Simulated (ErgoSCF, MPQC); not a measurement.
# A workflow on S

Among other things, some runs vary the SCF convergence threshold. 

The results are computed with MPQC 2.3.1, ErgoSCF 3.8.

15 further runs of the same task are left out: 15 set aside as unsound or not needed.

## Step 1: The energy at USVWN5/def2-SVP (run 1)

input.in reads:

```
% emacs should use -*- KeyVal -*- mode
molecule<Molecule>: (
   symmetry = c1
   unit = angstrom
   { atoms geometry } = {
      S  [ 0.000000       0.000000       0.000000 ]
   }
)
basis<GaussianBasisSet>: (
   name = "def2-SVP"
   molecule = $:molecule
   basisdir = "."
   puream = yes
)
mpqc: (
   checkpoint = no
   savestate = no
   restart = no
   do_energy = yes
   do_gradient = no
   optimize = no
   mole<UKS>: (
      molecule = $:molecule
      basis = $:basis
      total_charge = 0
      multiplicity = 3
      memory = 1000000000
      print_evals = yes
      print_npa = yes
      maxiter = 70
      value_accuracy = 1e-08
      functional<StdDenFunctional>: ( name = "SVWN5" )
      integrator<RadialAngularIntegrator>: ( grid = fine )
      guess_wavefunction<HSOSHF>: (
         molecule = $:molecule
         total_charge = 0
         multiplicity = 3
         memory = 1000000000
         value_accuracy = 1e-3
         basis<GaussianBasisSet>: (
            name = "STO-3G"
            molecule = $:molecule
         )
         guess_wavefunction<ExtendedHuckelWfn>: (
            molecule = $:molecule
            total_charge = 0
            multiplicity = 3
            basis<GaussianBasisSet>: (
               name = "STO-3G"
               molecule = $:molecule
            )
         )
      )
   )
)
```

The basis set def2-SVP is read from a file made from the Basis Set Exchange's data (not shown).

Started as:

```bash
$ mpqc input.in > input.out
```

The program printed (excerpt; [...] marks lines left out):

```text
MPQC: Massively Parallel Quantum Chemistry
[...]
      HSOSSCF::init: total charge = 0
[...]
      iter     1 energy = -369.9190131744 delta = 8.41743e-01
[...]
  Integrated electron density error = 0.000001386921
  iter     1 energy = -396.3495643698 delta = 4.27483e-01
  Integrated electron density error = 0.000001371924
  iter     2 energy = -396.5674458842 delta = 9.61086e-02
[...]
  Integrated electron density error = -0.000000000625
  iter    12 energy = -396.5871027562 delta = 7.43605e-07
  Integrated electron density error = -0.000000000611
  iter    13 energy = -396.5871027562 delta = 1.40764e-07
  Integrated electron density error = -0.000000000611
  iter    14 energy = -396.5871027562 delta = 4.13342e-08
  Integrated electron density error = -0.000000000611
  iter    15 energy = -396.5871027562 delta = 1.22258e-08
[...]
  <S^2>      = 2.001077
  total scf energy = -396.5871027562
Value of the MolecularEnergy: -396.5871027562
[...]
        symmetry = c1
[...]
        nbasis = 18
[...]
      nalpha = 9
      nbeta = 7
[...]
```

Wall time 0.52 s (1 thread of Arm Neoverse N1, shared host).

## Step 2: CHS: the energy at USVWN5/def2-SVPD (run 2)

input.in, as its differences from that of step 1:

```diff
@@ -5,3 +5,5 @@
    { atoms geometry } = {
-      S  [ 0.000000       0.000000       0.000000 ]
+      C  [ -0.162530       0.369280      -0.045900 ]
+      S  [ 1.131220      -0.233320       0.594460 ]
+      H  [ -0.968690      -0.135960      -0.548560 ]
    }
@@ -9,3 +11,3 @@
 basis<GaussianBasisSet>: (
-   name = "def2-SVP"
+   name = "def2-SVPD"
    molecule = $:molecule
@@ -25,3 +27,3 @@
       total_charge = 0
-      multiplicity = 3
+      multiplicity = 2
       memory = 1000000000
@@ -36,3 +38,3 @@
          total_charge = 0
-         multiplicity = 3
+         multiplicity = 2
          memory = 1000000000
@@ -46,3 +48,3 @@
             total_charge = 0
-            multiplicity = 3
+            multiplicity = 2
             basis<GaussianBasisSet>: (
```

The basis set def2-SVPD is read from a file made from the Basis Set Exchange's data (not shown).

Started as:

```bash
$ mpqc input.in > input.out
```

The program printed (excerpt; [...] marks lines left out):

```text
MPQC: Massively Parallel Quantum Chemistry
[...]
      HSOSSCF::init: total charge = 0
[...]
      iter     1 energy = -380.3952295435 delta = 5.60810e-01
[...]
  Integrated electron density error = -0.000082974583
  iter     1 energy = -434.6393094255 delta = 1.67748e-01
  Integrated electron density error = -0.000089241941
  iter     2 energy = -434.8931479192 delta = 5.06357e-02
[...]
  Integrated electron density error = -0.000000087144
  iter    26 energy = -434.9223502302 delta = 3.05565e-08
  Integrated electron density error = -0.000000087143
  iter    27 energy = -434.9223502302 delta = 2.19789e-08
  Integrated electron density error = -0.000000087143
  iter    28 energy = -434.9223502302 delta = 1.45748e-08
  Integrated electron density error = -0.000000087143
  iter    29 energy = -434.9223502302 delta = 1.07453e-08
[...]
  <S^2>      = 0.752506
  total scf energy = -434.9223502302
Value of the MolecularEnergy: -434.9223502302
[...]
        symmetry = c1
[...]
        nbasis = 55
[...]
      nalpha = 12
      nbeta = 11
[...]
```

Wall time 14 s (1 thread of Arm Neoverse N1, shared host).

Runs 3 to 11 aren't shown in full; the table further down has their settings and results.

## Step 3: The H atom: a single-point energy at USVWN5/def2-TZVPD (run 12)

input.in, as its differences from that of step 2:

```diff
@@ -5,5 +5,3 @@
    { atoms geometry } = {
-      C  [ -0.162530       0.369280      -0.045900 ]
-      S  [ 1.131220      -0.233320       0.594460 ]
-      H  [ -0.968690      -0.135960      -0.548560 ]
+      H  [ 0.000000       0.000000       0.000000 ]
    }
@@ -11,3 +9,3 @@
 basis<GaussianBasisSet>: (
-   name = "def2-SVPD"
+   name = "def2-TZVPD"
    molecule = $:molecule
```

The basis set def2-TZVPD is read from a file made from the Basis Set Exchange's data (not shown).

Run the same way, it converges to -0.47834 Eh (log not shown).

Runs 13 to 28 aren't shown in full; the table further down has their settings and results.

## Step 4: The S atom: a single-point energy at UBHLYP/def2-SVP (run 29)

job.ego reads:

```
# S
set_nthreads("env")
molecule_inline Angstrom
S      0.000000     0.000000     0.000000
EOF
scf.output_mulliken_pop = 1
tmpdir = "."
scf.use_diagonalization = 1
scf.convergence_threshold = 2e-07
spin_polarization = 2
basis = "def2-SVP"
scf.max_number_of_iterations = 70
run "BHandHLYP"
```

The basis set def2-SVP is read from a file made from the Basis Set Exchange's data (not shown).

Started as:

```bash
$ ergo job.ego
```

The program printed (excerpt; [...] marks lines left out):

```text
[...]
INDF Weighted mixed functional:
[...]
INSC Energy   1 =       -252.80767226897
[...]
INDE E_LUMO =         -0.10438857389
[...]
INSC Energy   9 =       -397.98547397386  ( diff     -0.000000000035982 )
[...]
RESC CONVERGED after   9 iterations.
RESC FINAL ENERGY:       -397.98547397386
RESC FINAL <S2> =          2.00291979386
[...]
INSC SCF: dipole_moment_x [atomic units] =      -0.00000000
INSC SCF: dipole_moment_y [atomic units] =      -0.00000000
INSC SCF: dipole_moment_z [atomic units] =       0.00000000
[...]
```

Run time: 1.2 s. Hardware: 1 thread of Arm Neoverse N1, shared host.

## Step 5: All runs side by side

```csv
run,level,SCF convergence threshold,starting guess,partner,energy (Eh),⟨S²⟩,wall time
1,USVWN5/def2-SVP,1e-08,ROHF/STO-3G from Hueckel,atoms,-396.587103,2.001,0.52 s
2,USVWN5/def2-SVPD,1e-08,ROHF/STO-3G from Hueckel,base,-434.922350,0.753,14 s
3,USVWN5/def2-SVPD,1e-08,ROHF/STO-3G from Hueckel,atoms,-37.422791,2.003,0.49 s
4,USVWN5/def2-SVPD,1e-08,ROHF/STO-3G from Hueckel,atoms,-0.477468,0.750,0.21 s
5,USVWN5/def2-SVPD,1e-08,ROHF/STO-3G from Hueckel,atoms,-396.594532,2.002,0.97 s
6,USVWN5/def2-TZVP,1e-08,ROHF/STO-3G from Hueckel,base,-435.101220,0.752,31 s
7,USVWN5/def2-TZVP,1e-08,ROHF/STO-3G from Hueckel,atoms,-37.467389,2.003,0.65 s
8,USVWN5/def2-TZVP,1e-08,ROHF/STO-3G from Hueckel,atoms,-0.478344,0.750,0.24 s
9,USVWN5/def2-TZVP,1e-08,ROHF/STO-3G from Hueckel,atoms,-396.726454,2.002,1.5 s
10,USVWN5/def2-TZVPD,1e-08,ROHF/STO-3G from Hueckel,base,-435.102142,0.753,60 s
11,USVWN5/def2-TZVPD,1e-08,ROHF/STO-3G from Hueckel,atoms,-37.467479,2.003,0.89 s
12,USVWN5/def2-TZVPD,1e-08,ROHF/STO-3G from Hueckel,atoms,-0.478344,0.750,0.24 s
13,USVWN5/def2-TZVPD,1e-08,ROHF/STO-3G from Hueckel,atoms,-396.727142,2.002,2.4 s
14,USVWN5/def2-TZVPPD,1e-08,ROHF/STO-3G from Hueckel,base,-435.102613,0.753,80 s
15,USVWN5/def2-TZVPPD,1e-08,ROHF/STO-3G from Hueckel,atoms,-37.467479,2.003,0.87 s
16,USVWN5/def2-TZVPPD,1e-08,ROHF/STO-3G from Hueckel,atoms,-0.478344,0.750,0.24 s
17,USVWN5/def2-TZVPPD,1e-08,ROHF/STO-3G from Hueckel,atoms,-396.727163,2.002,2.8 s
18,UBHLYP/def2-SVP,1e-05,–,base,-436.621319,0.760,12 s
19,UBHLYP/def2-SVP,1e-05,–,atoms,-37.801978,2.003,0.79 s
20,UBHLYP/def2-SVP,1e-05,–,atoms,-0.497840,0.750,0.61 s
21,UBHLYP/def2-SVP,1e-05,–,atoms,-397.985474,2.003,1.2 s
22,UBHLYP/def2-SVP,1e-06,–,base,-436.621319,0.760,12 s
23,UBHLYP/def2-SVP,1e-06,–,atoms,-37.801978,2.003,0.87 s
24,UBHLYP/def2-SVP,1e-06,–,atoms,-0.497840,0.750,0.61 s
25,UBHLYP/def2-SVP,1e-06,–,atoms,-397.985474,2.003,1.2 s
26,UBHLYP/def2-SVP,2e-07,–,base,-436.621319,0.760,13 s
27,UBHLYP/def2-SVP,2e-07,–,atoms,-37.801978,2.003,0.94 s
28,UBHLYP/def2-SVP,2e-07,–,atoms,-0.497840,0.750,0.61 s
29,UBHLYP/def2-SVP,2e-07,–,atoms,-397.985474,2.003,1.2 s
```

Convergence of the total energy of doublet CHS with the basis set, against the last point:

```csv
basis set,from the last (mEh),wall time
def2-SVPD,+180.262,14 s
def2-TZVP,+1.392,31 s
def2-TZVPD,+0.471,60 s
def2-TZVPPD,+0.000,80 s
```

Convergence of the electronic atomisation energy of doublet CHS with the basis set, against the last point:

```csv
basis set,from the last (eV),wall time
def2-SVPD,-0.0562,15 s
def2-TZVP,-0.0161,33 s
def2-TZVPD,-0.0122,63 s
def2-TZVPPD,+0.0000,84 s
```

## Step 6: Outcome

```
                                         quantity          value
                     S atom, run 29: total energy  -397.98547 Eh
                    S atom, run 29: dipole moment         0.00 D
                             S atom, run 29: ⟨S²⟩          2.003
  electronic atomisation energy, USVWN5/def2-SVPD      11.634 eV
  electronic atomisation energy, USVWN5/def2-TZVP      11.675 eV
 electronic atomisation energy, USVWN5/def2-TZVPD      11.678 eV
electronic atomisation energy, USVWN5/def2-TZVPPD      11.691 eV
   electronic atomisation energy, UBHLYP/def2-SVP       9.144 eV
```

In words: For the total energy of doublet CHS to stay within 10 mEh of the last point, def2-TZVP is the first point of the series from which all later ones do (31 s against 80 s). For the total energy of doublet CHS to stay within 2 mEh of the last point, def2-TZVP is the first point of the series from which all later ones do (31 s against 80 s). For the electronic atomisation energy of doublet CHS to stay within 0.05 eV of the last point, def2-TZVP is the first point of the series from which all later ones do (33 s against 84 s). Totals of different functionals can't be ranked against each other. All runs together took 4 min, the longest 80 s.
